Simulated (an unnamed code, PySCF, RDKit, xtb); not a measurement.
# Which structure has the formula C4H9ClMg?

Task: start from the formula C4H9ClMg, draw up candidate structures, narrow them down in stages, and characterise the one that lies lowest at 298.15 K.

The funnel: GFN2-xTB relaxations, single points with a density functional, relaxations at PBE-D3(BJ)/def2-SVP, harmonic vibrations, and a last energy at a higher level. All values are calculated.

12 further runs of the same task are left out: 12 set aside as unsound or not needed.

## (1) Candidates

A program enumerates the bonding patterns with one Lewis structure each (two rings at most, one unusual centre or charged pair), with their diastereomers. O–O, O–halogen and N–halogen bonds and N–N–N chains are not drawn. That gives 38 candidates.

c020 CC[C@](C)([MgH])Cl; c031 C[C](C)([MgH])CCl; c085 C[CH+][Mg-]([Cl])[CH2]C; c088 C[CH2][Mg-]([CH3])[CH+]Cl; c093 C[C@H]([MgH])[C@H](C)Cl; c102 [CH2+][Mg-]([Cl])[CH](C)C; c114 [CH2+][Mg-]([Cl])[CH2]CC; c119 CC[CH+][Mg-]([CH3])[Cl]; c136 [CH3][Mg-]([CH3])[CH+]CCl; c150 CC[C@H](C)[Mg][Cl]; c188 C[C@H]([CH2][MgH])CCl; c189 C[C+](C)[Mg-]([CH3])[Cl]; c191 CC(C)[C@H]([MgH])Cl; c211 CC(C)(Cl)[CH2][MgH]; c255 C[C](C)(C)[Mg][Cl]; c269 [CH3][Mg][C](C)(C)Cl; c288 C[C@H](Cl)C[CH2][MgH]; c307 [MgH][CH2]CCCCl; c361 C[C+](Cl)[Mg-]([CH3])[CH3]; c368 CC[C@H]([MgH])CCl; c369 [CH3][Mg][CH2][C@H](C)Cl; c399 CC[CH2][Mg][CH2]Cl; c414 C[CH2][Mg][CH2]CCl; c417 CC(C)[CH2][Mg][Cl]; c568 C[CH+][Mg-]([CH3])[CH2]Cl; c582 [CH2+][Mg-]([CH3])[CH2]CCl; c605 CC[C@H](Cl)[CH2][MgH]; c716 CCC[C@H]([MgH])Cl; c770 C[C@H]([MgH])CCCl; c781 C[C@H](Cl)[C@@H](C)[MgH]; c791 [CH2+][Mg-]([CH3])[C@H](C)Cl; c853 C[CH2][Mg][C@H](C)Cl; c859 [CH2+][Mg-]([CH2]C)[CH2]Cl; c874 CC[C@H](Cl)[Mg][CH3]; c885 CCC[CH2][Mg][Cl]; c886 C[CH](C)[Mg][CH2]Cl; c894 [CH3][Mg][CH2]CCCl; c987 [CH3][Mg][C@H](C)CCl.

Candidates are built by distance geometry, with a force field where one applies, in up to four conformers (letters a to d). 1 start with atoms placed at random is added, to find patterns that the rules miss.

## (2) Cheap relaxation of all starts

All 100 starts are relaxed the same way. One of them, c255a (enumerated, embedded by distance geometry and UFF), in full:

Input file start.xyz:

```xyz
15
c255a
C      0.012074    -1.196058    -1.561020
C     -0.453982    -0.788987    -0.173655
C     -0.470640     0.725348    -0.068789
C      0.470205    -1.417123     0.884748
Cl    -4.628427    -2.424788     0.376395
Mg    -2.462488    -1.576364     0.051631
H      1.063609    -0.763342    -1.788075
H     -0.678324    -0.764510    -2.354368
H      0.021655    -2.260839    -1.692126
H     -1.199816     1.162941    -0.763168
H     -0.866492     0.973549     0.968421
H      0.495726     1.182983    -0.187003
H      0.090824    -1.143706     1.877267
H      0.454864    -2.519616     0.796025
H      1.504512    -1.080831     0.770143
```

Started as:

```sh
$ xtb start.xyz --gfn 2 --opt
```

Standard output (excerpt; [...] marks lines left out):

```text
* xtb version 6.7.1
[...]
          :  # basis functions                  45          :
[...]
          :  # electrons                        34          :
[...]
          :  Hamiltonian                  GFN2-xTB          :
[...]
          :  net charge                          0          :
          :  unpaired electrons                  0          :
[...]
   *** convergence criteria satisfied after 19 iterations ***
[...]
   *** GEOMETRY OPTIMIZATION CONVERGED AFTER 6 ITERATIONS ***
[...]
   *** convergence criteria satisfied after 3 iterations ***
[...]
         ::                     SUMMARY                     ::
         :::::::::::::::::::::::::::::::::::::::::::::::::::::
         :: total energy             -18.277861755706 Eh    ::
         :: gradient norm              0.000567870201 Eh/a0 ::
         :: HOMO-LUMO gap              2.158719727188 eV    ::
         ::.................................................::
         :: SCC energy               -18.475858872276 Eh    ::
         :: -> isotropic ES            0.051060399685 Eh    ::
         :: -> anisotropic ES          0.005056855149 Eh    ::
         :: -> anisotropic XC          0.006816323428 Eh    ::
         :: -> dispersion             -0.008935827776 Eh    ::
         :: repulsion energy           0.197997116570 Eh    ::
         :: add. restraining           0.000000000000 Eh    ::
         :: total charge               0.000000000000 e     ::
         :::::::::::::::::::::::::::::::::::::::::::::::::::::
[...]
        17        2.0000           -0.3528797              -9.6023 (HOMO)
        18                         -0.2735482              -7.4436 (LUMO)
[...]
          | TOTAL ENERGY              -18.277861755706 Eh   |
          | GRADIENT NORM               0.000567870201 Eh/α |
          | HOMO-LUMO GAP               2.158719727188 eV   |
           -------------------------------------------------
[...]
```

## (3) What the search left

100 of the 100 relaxations converged; 9 ended on a minimum already found. 91 distinct structures remain, the lowest 22 here:

```
label  start                       SMILES after     spin  energy (kcal/mol)           note
c211b  drawn    [CH3][C]([CH3])[CH2][MgH][Cl] ‡  singlet                0.0  bonds changed
c093b  drawn    [CH3][CH][CH]([CH3])[MgH][Cl] ‡  singlet                1.4  bonds changed
c781c  drawn    [CH3][CH][CH]([CH3])[MgH][Cl] ‡  singlet                3.2  bonds changed
c368a  drawn    [CH2][CH][CH2][CH3].[MgH][Cl] ‡  singlet                4.6  loosely bound
c605c  drawn    [CH2][CH][CH2][CH3].[MgH][Cl] ‡  singlet                4.7  loosely bound
c417a  drawn                 CC(C)[CH2][Mg][Cl]  singlet                6.3               
c102a  drawn                 CC(C)[CH2][Mg][Cl]  singlet                6.3  bonds changed
c417b  drawn                 CC(C)[CH2][Mg][Cl]  singlet                8.7               
c150a  drawn                 CC[C@H](C)[Mg][Cl]  singlet                9.4               
c119c  drawn                 CC[C@H](C)[Mg][Cl]  singlet                9.9  bonds changed
c114b  drawn                   CCC[CH2][Mg][Cl]  singlet               10.0  bonds changed
c885a  drawn                   CCC[CH2][Mg][Cl]  singlet               10.5               
c085c  drawn                 CC[C@H](C)[Mg][Cl]  singlet               10.6  bonds changed
c085a  drawn                 CC[C@H](C)[Mg][Cl]  singlet               10.6  bonds changed
c885b  drawn                   CCC[CH2][Mg][Cl]  singlet               10.8               
c885c  drawn                   CCC[CH2][Mg][Cl]  singlet               10.8               
c255a  drawn                 C[C](C)(C)[Mg][Cl]  singlet               11.0               
c150c  drawn                 CC[C@H](C)[Mg][Cl]  singlet               12.3               
c114a  drawn                   CCC[CH2][Mg][Cl]  singlet               13.7  bonds changed
c093a  drawn    [CH3][CH]1[MgH][Cl][CH]1[CH3] ‡  singlet               28.7  bonds changed
c020a  drawn  [CH3][CH2][C]1([CH3])[MgH][Cl]1 ‡  singlet               28.9  bonds changed
c605a  drawn   [CH3][CH2][CH]1[CH2][MgH][Cl]1 ‡  singlet               29.3  bonds changed
```

‡ marks the bonded skeleton alone, with all bonds drawn single: no Lewis structure was assigned that passes a check against the bond lengths.

## (4) Single points on the low minima

A choice of the minima (the low ones first, few conformers of a pattern, up to a cap) and the lowest that fell apart get a single point at r2SCAN-D4/def2-SVP on the tight-binding geometry, and one at HF/STO-3G for comparison. The lowest singlets are also tried as triplets at the same geometry (label ending in t). Within 40 kcal/mol but not screened, among others: c417b, c085c, c085a, c885b, c885c, c150c, c114a, c781b, c031a, c020b and 17 more. The first, c211b:

Input file input.yaml:

```yaml
crystal:
  periodic: [false, false, false]
  atoms:
    - {symbol: C, position_ang: [-0.812475, -1.335845, -1.736466]}
    - {symbol: C, position_ang: [-0.024268, -0.784655, -0.592837]}
    - {symbol: C, position_ang: [-0.248424, 0.666053, -0.300689]}
    - {symbol: C, position_ang: [0.832398, -1.525042, 0.109800]}
    - {symbol: Cl, position_ang: [-3.189485, -1.244863, 0.796867]}
    - {symbol: Mg, position_ang: [-1.190217, -1.373010, 1.651309]}
    - {symbol: H, position_ang: [-1.874490, -1.316214, -1.487238]}
    - {symbol: H, position_ang: [-0.668385, -0.720485, -2.624872]}
    - {symbol: H, position_ang: [-0.522706, -2.360700, -1.963752]}
    - {symbol: H, position_ang: [0.070119, 1.271088, -1.151055]}
    - {symbol: H, position_ang: [0.306848, 0.990156, 0.583553]}
    - {symbol: H, position_ang: [-1.316064, 0.851816, -0.149818]}
    - {symbol: H, position_ang: [1.040465, -2.553458, -0.154938]}
    - {symbol: H, position_ang: [1.462801, -1.089716, 0.874668]}
    - {symbol: H, position_ang: [-0.754737, -1.442426, 3.161227]}
basis:
  gaussian: {orbitals: def2-SVP}
hamiltonian: {xc: r2scan, dispersion: d4}
scf: {lower_state_search: "off"}
```

Started as:

```sh
$ dft run input.yaml --threads 2 --pin off --max-ram 4350MiB --events-out events.jsonl --progress --plain --runs-dir runs
```

Standard output (excerpt; [...] marks lines left out):

```text
Warning: RAYON_NUM_THREADS=2 ignored (pool sized by the plan → 2); use --threads N
Functional definition: r2SCAN
  name "r2SCAN"
[...]
1528 factors; their error is unknown
[...]
mean field -22250.14251228 eV, -817.6776556378 hartree, gradient 8.1e-6 eV, S^2 0.000000; 0 other end points of the search recorded, 0 dependent functions left out
reference -22250.14252974 eV, -817.6776562797 hartree; 31, 31 occupied and 106, 106 virtual orbitals, 1528 factors
Total energy: -22250.24115365 eV, -817.6812806416 hartree
Checks for a lower state left out: stability, starts, cluster_reference, orbital_swaps, neighbouring_geometries, increment
```

Run time: 3.6 s. Hardware: 2 threads of Arm Neoverse V1, shared host; peak memory 0.18 GiB.

Relative energies in kcal/mol, each column from its lowest structure that stays in one piece:

```
 label                             SMILES     spin  GFN2-xTB  HF/STO-3G  r2SCAN-D4/def2-SVP
 c417a                 CC(C)[CH2][Mg][Cl]  singlet       6.3        3.3                 0.0
 c102a                 CC(C)[CH2][Mg][Cl]  singlet       6.3        5.9                 2.3
 c255a                 C[C](C)(C)[Mg][Cl]  singlet      11.0        0.0                 2.7
 c114b                   CCC[CH2][Mg][Cl]  singlet      10.0        9.8                 6.7
 c885a                   CCC[CH2][Mg][Cl]  singlet      10.5       11.4                 7.5
 c119c                 CC[C@H](C)[Mg][Cl]  singlet       9.9       13.9                 9.9
 c150a                 CC[C@H](C)[Mg][Cl]  singlet       9.4       16.1                10.7
 c211b    [CH3][C]([CH3])[CH2][MgH][Cl] ‡  singlet       0.0       48.6                15.3
 c093b    [CH3][CH][CH]([CH3])[MgH][Cl] ‡  singlet       1.4       45.8                15.7
 c781c    [CH3][CH][CH]([CH3])[MgH][Cl] ‡  singlet       3.2       48.7                18.1
 c368a    [CH2][CH][CH2][CH3].[MgH][Cl] ‡  singlet       4.6       50.2                20.0
 c605c    [CH2][CH][CH2][CH3].[MgH][Cl] ‡  singlet       4.7       50.8                21.1
 c582b    [CH2][CH2].[CH3][CH2][Mg][Cl] ‡  singlet      41.4       58.7                30.2
 c020a  [CH3][CH2][C]1([CH3])[MgH][Cl]1 ‡  singlet      28.9       75.7                58.4
 c605a   [CH3][CH2][CH]1[CH2][MgH][Cl]1 ‡  singlet      29.3       83.2                58.5
 c093a    [CH3][CH]1[MgH][Cl][CH]1[CH3] ‡  singlet      28.7       83.6                60.8
 c368c   [CH3][CH2][CH]1[CH2][Cl][MgH]1 ‡  singlet      30.5       82.2                61.7
c255at                 C[C](C)(C)[Mg][Cl]  triplet         –          –                82.2
c417at                 CC(C)[CH2][Mg][Cl]  triplet         –          –                83.3
```

‡ marks the bonded skeleton alone, with all bonds drawn single: no Lewis structure was assigned that passes a check against the bond lengths.

Measured from c417a, GFN2-xTB misplaces c093a by 38 kcal/mol against r2SCAN-D4/def2-SVP, so minima dropped on its energies alone could hide the lowest isomer.

## (5) Third filter: density-functional geometries

6 candidates are relaxed at PBE-D3(BJ)/def2-SVP (chosen among the lowest in one piece). The first, c417a:

Input file input.yaml:

```yaml
crystal:
  periodic: [false, false, false]
  atoms:
    - {symbol: C, position_ang: [-0.707395, 0.743112, -0.571051]}
    - {symbol: C, position_ang: [-0.860864, -0.216751, 0.604319]}
    - {symbol: C, position_ang: [-0.572933, -1.644415, 0.151253]}
    - {symbol: C, position_ang: [-2.242936, -0.106315, 1.218130]}
    - {symbol: Cl, position_ang: [-3.994091, -0.773490, -2.422238]}
    - {symbol: Mg, position_ang: [-3.577162, -0.699756, -0.279150]}
    - {symbol: H, position_ang: [-0.903856, 1.768137, -0.256948]}
    - {symbol: H, position_ang: [-1.417680, 0.474714, -1.361383]}
    - {symbol: H, position_ang: [0.301335, 0.698397, -0.978459]}
    - {symbol: H, position_ang: [-0.112119, 0.053297, 1.368870]}
    - {symbol: H, position_ang: [0.446731, -1.735552, -0.219696]}
    - {symbol: H, position_ang: [-0.699393, -2.343067, 0.978546]}
    - {symbol: H, position_ang: [-1.264439, -1.919989, -0.657194]}
    - {symbol: H, position_ang: [-2.313822, -0.744870, 2.098402]}
    - {symbol: H, position_ang: [-2.430765, 0.919264, 1.538418]}
basis:
  gaussian:
    orbitals: def2-SVP
hamiltonian:
  xc: {name: PBE}
  dispersion: d3bj
scf:
  lower_state_search: "off"
relax:
  f_tol: 0.003
```

Started as:

```sh
$ dft run input.yaml --threads 2 --pin off --max-ram 4350MiB --events-out events.jsonl --progress --plain --runs-dir runs
```

Standard output (excerpt; [...] marks lines left out):

```text
Warning: RAYON_NUM_THREADS=2 ignored (pool sized by the plan → 2); use --threads N
[...]
Functional definition: PBE
  name "PBE"
[...]
1528 factors; their error is unknown
[...]
mean field -22240.20095579 eV, -817.3123101755 hartree, gradient 6.6e-6 eV, S^2 0.000000; 0 other end points of the search recorded, 0 dependent functions left out
[...]
reference -22240.20100827 eV, -817.3123121042 hartree; 31, 31 occupied and 106, 106 virtual orbitals, 1528 factors
[...]
Atom 11 at    -0.687144    -2.377438     0.968292 Å, force     0.000046     0.000355     0.000122 eV/Å
Atom 12 at    -1.097100    -1.933010    -0.719005 Å, force    -0.000243    -0.000258    -0.000081 eV/Å
Atom 13 at    -2.480082    -0.799565     1.941045 Å, force    -0.000029    -0.000296     0.000099 eV/Å
Atom 14 at    -2.511643     0.915983     1.467688 Å, force     0.000151    -0.000245     0.000119 eV/Å
Dipole moment:     0.409342     0.122579     0.416067 e Å
Checks for a lower state left out: stability, starts, cluster_reference, orbital_swaps, neighbouring_geometries, increment
```

It took 29 s on 2 threads of Arm Neoverse V1, shared host; peak memory 0.18 GiB.

Energy change by step (eV): 0.0000, -0.1541, -0.2110, -0.2302, -0.2551, -0.2613, -0.2640, -0.2647, -0.2648, -0.2648, -0.2648, -0.2648.

After the run. Bond lengths: C1–C2 1.533 Å, C2–C3 1.533 Å, C2–C4 1.538 Å, C4–Mg6 2.114 Å, Cl5–Mg6 2.227 Å, C1–H7 1.109 Å, C1–H8 1.118 Å, C1–H9 1.109 Å, C2–H10 1.117 Å, C3–H11 1.109 Å, C3–H12 1.109 Å, C3–H13 1.118 Å, C4–H14 1.112 Å, C4–H15 1.112 Å. Some angles: C1–C2–C3 110.7°, C1–C2–C4 111.5°, C3–C2–C4 111.5°, C2–C4–Mg6 109.0°, C4–Mg6–Cl5 179.9°, C1–C2–H10 107.0°, C3–C2–H10 107.0°, C4–C2–H10 109.0°, C2–C1–H7 111.7°, C2–C1–H8 110.9°.

(Part 1 of 3 ends here.)
